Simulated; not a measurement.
A first try at a relaxed scan of one distance of BH₃Se₂, SMILES B[Se][SeH], using the Python package of the program (0.2.0).

Input file `bh3se2.xyz`:
```text
6

B    -0.45700    0.17040   -1.02630
Se   -0.16010   -1.46330    0.01730
Se    0.13170   -0.17060    1.97920
H    -1.53060    0.64810   -1.13290
H     0.39400    0.78110   -1.56670
H     1.66410   -0.02970    1.68320
```

Script `relaxed_scan_bh3se2.py`:
```python
"""Relaxed scan of one distance in BH3Se2."""

import dft
import numpy as np

system = dft.Crystal.molecule_from_extxyz("bh3se2.xyz")

calculation = (
    system.calculation()
    .basis(gaussian="def2-SVP")
    .functional("PBE0", dispersion="d4")
    .basis(500)
)
symbols = [site.symbol for site in system.cartesian_sites]
pairs = [(0, 1), (0, 3), (0, 4), (1, 2), (2, 5)]
print("held (A)   E (eV)        ", "  ".join(f"{symbols[i]}{i}-{symbols[j]}{j}" for i, j in pairs))
for length in [2.18, 2.37, 2.56, 2.84, 3.2]:
    summary = calculation.relax(constraints=[dft.DistanceConstraint((1, 2), at=length)], force_tolerance=0.02, max_steps=60).run(threads=1).report
    xyz = np.array(summary["positions_ang"])
    print(f"{length:6.2f} {summary['free_energy_ev']:14.5f}  ", "  ".join(f"{np.linalg.norm(xyz[i] - xyz[j]):.3f}" for i, j in pairs))
```

```console
$ python relaxed_scan_bh3se2.py
held (A)   E (eV)         B0-Se1  B0-H3  B0-H4  Se1-Se2  Se2-H5
Traceback (most recent call last):
  File "relaxed_scan_bh3se2.py", line 18, in <module>
    summary = calculation.relax(constraints=[dft.DistanceConstraint((1, 2), at=length)], force_tolerance=0.02, max_steps=60).run(threads=1).report
              ~~~~~~~~~~~~~~~~~~~~~~~~~~~~~~~~~~~~~~~~~~~~~~~~~~~~~~~~~~~~~~~~~~~~~~~~~~~~~~~~~~~~~~~~~~~~~~~~~~~~~~~~~~~~~~~~~~~~~^^^^^^^^^^^
  ...
dft.RefusalError: invalid value for `basis.gaussian`: such a run doesn't read basis.ecutwfc; remove what it names
$ echo $?
1
```
(Library frames cut from the traceback.)

Find the fault and give the corrected script.

The fault: a plane-wave cutoff beside a Gaussian basis. Mended:

```diff
--- before
+++ after
@@ -11,3 +11,2 @@
     .functional("PBE0", dispersion="d4")
-    .basis(500)
 )
```

With that change:

```console
$ python relaxed_scan_bh3se2.py
held (A)   E (eV)         B0-Se1  B0-H3  B0-H4  Se1-Se2  Se2-H5
DeckWarning: relax.constraints: the input's atoms, or those drawn, lie off the distances that are held; a relaxation that starts there is brought onto them ahead of its first SCF, by positions alone, an atom by 9.38e-2 Å at the most. With the symmetry detection on, the symmetry is detected on the input's atoms as so [...]
  2.18  -131391.61905   2.036  1.205  1.206  2.180  1.486
  2.37  -131391.81840   2.042  1.206  1.206  2.370  1.479
  2.56  -131391.58936   2.050  1.207  1.206  2.560  1.475
  2.84  -131390.95980   2.064  1.209  1.207  2.840  1.474
  3.20  -131390.07484   2.077  1.209  1.207  3.200  1.474
```
(Warnings from the package without file and line, shortened, repeats left out.)

Notes:
- Total energies depend on the basis set; only differences at equal settings carry meaning.
- The energies are electronic: no zero-point or thermal terms, and the basis set is short of its limit.
- Finished in 3.8 min on 1 thread of Arm Neoverse V1, with other jobs on the host, peak memory 0.29 GiB.
